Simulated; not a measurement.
**BeBC4: what a guessed cell relaxes into**

Aim: relax a trial structure of BeBC4 and see where it ends.

Method: DFT PBE, scalar-relativistic, plane waves, PAW.

### Step 1. Starting point

Symmetry: P4/mmm, No. 123, tetragonal system. Conventional cell: a = 3.372 Å, b = 3.372 Å, c = 5.117 Å, α = 90.00°, β = 90.00°, γ = 90.00°. Be (site symmetry 4/mmm) has 8 C at 2.09 Å and 4 B at 2.38 Å as nearest neighbours. B (site symmetry 4/mmm) has 8 C at 2.09 Å and 4 Be at 2.38 Å as nearest neighbours. Around C (site symmetry 2mm) lie 2 Be at 2.09 Å and 2 B at 2.09 Å.

As a file:

```cif
data_structure
_symmetry_space_group_name_H-M 'P4/mmm'
_symmetry_Int_Tables_number 123
_cell_length_a 3.3720
_cell_length_b 3.3720
_cell_length_c 5.1165
_cell_angle_alpha 90.000
_cell_angle_beta 90.000
_cell_angle_gamma 90.000
_cell_volume 58.18
loop_
_atom_site_label
_atom_site_type_symbol
_atom_site_symmetry_multiplicity
_atom_site_Wyckoff_symbol
_atom_site_fract_x
_atom_site_fract_y
_atom_site_fract_z
_atom_site_occupancy
Be1 Be 1 b 0.00000 0.00000 0.50000 1
B1 B 1 d 0.50000 0.50000 0.50000 1
C1 C 4 i 0.00000 0.50000 0.25741 1
```

A structure generator made this guess: random cell by space group and Wyckoff sites (P4/mmm, No. 123). The dimensions are guesses.

### Step 2. A first look at the guess

The input, input.yaml:

```yaml
crystal:
  lattice:
    - [3.37198023, 0.0, 0.0]
    - [0.0, 3.37198023, 0.0]
    - [0.0, 0.0, 5.11652091]
  atoms:
    - { symbol: Be, position: [0.0, 0.0, 0.5] }
    - { symbol: B, position: [0.5, 0.5, 0.5] }
    - { symbol: C, position: [0.0, 0.5, 0.25740698] }
    - { symbol: C, position: [0.5, 0.0, 0.25740698] }
    - { symbol: C, position: [0.0, 0.5, 0.74259302] }
    - { symbol: C, position: [0.5, 0.0, 0.74259302] }
basis:
  ecutwfc: 420
kpoints:
  mp_grid: { grid: [6, 6, 4] }
hamiltonian:
  xc: pbe
scf:
  occupations: { method: gaussian, width: 0.1 }
  lower_state_search: "off"
output:
  forces: true
  stress: true
  eigenvalues: true
```

Command:

```sh
dft run input.yaml --threads 1 --pin off --max-ram 2560MiB --backend cpu --events-out ev --progress --plain --runs-dir out
```

Standard output, shortened:

```text
[...]
SCF converged after 6 iterations
Free energy (F): -1234.924351 eV
[...]
E sigma→0 (E₀):  -1234.919628 eV
Entropy (-TS):   -0.009446 eV (-1.574 meV/atom)
Fermi energy:    5.839324 eV
[...]
--- Forces (eV/Å), atoms counted from 1 ---
  atom   1  Be     0.00000000     0.00000000     0.00000000
  atom   2  B      0.00000000    -0.00000000    -0.00000000
  atom   3  C      0.00000000     0.00000000     1.26337568
  atom   4  C      0.00000000     0.00000000     1.26337568
  atom   5  C     -0.00000000     0.00000000    -1.26337568
  atom   6  C     -0.00000000     0.00000000    -1.26337568
[...]
--- Stress (GPa, compression-positive) ---
      -22.356569      -0.000000      -0.000000
       -0.000000     -22.356569       0.000000
       -0.000000       0.000000     -32.253988
  P = ⅓ Tr σ = -25.6557 GPa (-256.557 kbar)
--- Band table (eV; the first three rows and the last of 30) ---
  k-point 0: bands = ["-9.5438", "-5.9339", "-1.3401", "-0.4928", "0.4783", "0.4783", "1.4881", "4.1124", "4.1124", "5.4026", "6.9680", "7.5473", "7.9541", "7.9541", "9.8425", "10.0393", "10.0393"]
[...]
```

It took 1.8 s on 1 thread of Intel Xeon at 2.70GHz, shared host; peak memory 0.34 GiB.

The probe gives pressure -25.7 GPa, largest force 1.26 eV/Å, gap on this mesh none (metal). A cheap, loose relaxation comes first.

### Step 3. Spin check on a coarse mesh

The input, input.yaml:

```yaml
crystal:
  lattice:
    - [3.37198023, 0.0, 0.0]
    - [0.0, 3.37198023, 0.0]
    - [0.0, 0.0, 5.11652091]
  atoms:
    - { symbol: Be, position: [0.0, 0.0, 0.5] }
    - { symbol: B, position: [0.5, 0.5, 0.5] }
    - { symbol: C, position: [0.0, 0.5, 0.25740698], spin: 1.0 }
    - { symbol: C, position: [0.5, 0.0, 0.25740698], spin: 1.0 }
    - { symbol: C, position: [0.0, 0.5, 0.74259302], spin: 1.0 }
    - { symbol: C, position: [0.5, 0.0, 0.74259302], spin: 1.0 }
basis:
  ecutwfc: 420
kpoints:
  mp_grid: { grid: [6, 6, 4] }
hamiltonian:
  xc: pbe
scf:
  occupations: { method: gaussian, width: 0.1 }
  lower_state_search: "off"
output:
  forces: true
  stress: true
  eigenvalues: true
  populations: true
magnetization:
  spin_polarized: true
```

Command:

```sh
dft run input.yaml --threads 1 --pin off --max-ram 2560MiB --backend cpu --events-out ev --progress --plain --runs-dir out
```

Standard output, shortened:

```text
[...]
SCF converged after 16 iterations
Magnetization: -0.0000 μB (10.5000 up, 10.5000 down)
Absolute magnetization: 0.0000 μB (∫|ρ↑−ρ↓|, with the PAW one-centre terms)
Spin contamination: 0.0000 ħ² per cell (⟨S²⟩ above its minimum at these occupations)
[...]
--- Löwdin populations: 6 sites ---
  site symbol       q [e]    m [muB]
     0     Be      0.3895    -0.0000
     1      B      3.0111     0.0000
     2      C      4.3141    -0.0000
     3      C      4.3141    -0.0000
     4      C      4.3141    -0.0000
     5      C      4.3141    -0.0000
  spilling = 0.016332 (of n_electrons = 21.000000)
```

Wall time 8.7 s (1 thread of Intel Xeon at 2.70GHz, shared host); peak memory 0.36 GiB.

By site:

| atom | Löwdin electrons |
| --- | --- |
| Be1 | 0.39 |
| B2 | 3.01 |
| C3 | 4.31 |
| C4 | 4.31 |
| C5 | 4.31 |
| C6 | 4.31 |

The Löwdin counts miss 0.34 of the 21 electrons, which the atomic orbitals do not span, so they are no charges.

The same cell is solved with trial moments on C. The largest site moment that stays is 0.00 μB and the cell's total 0.00 μB. The workflow keeps spin only above 0.25 μB on a site, so the next run goes without spin.

[end of part 1 of 3]
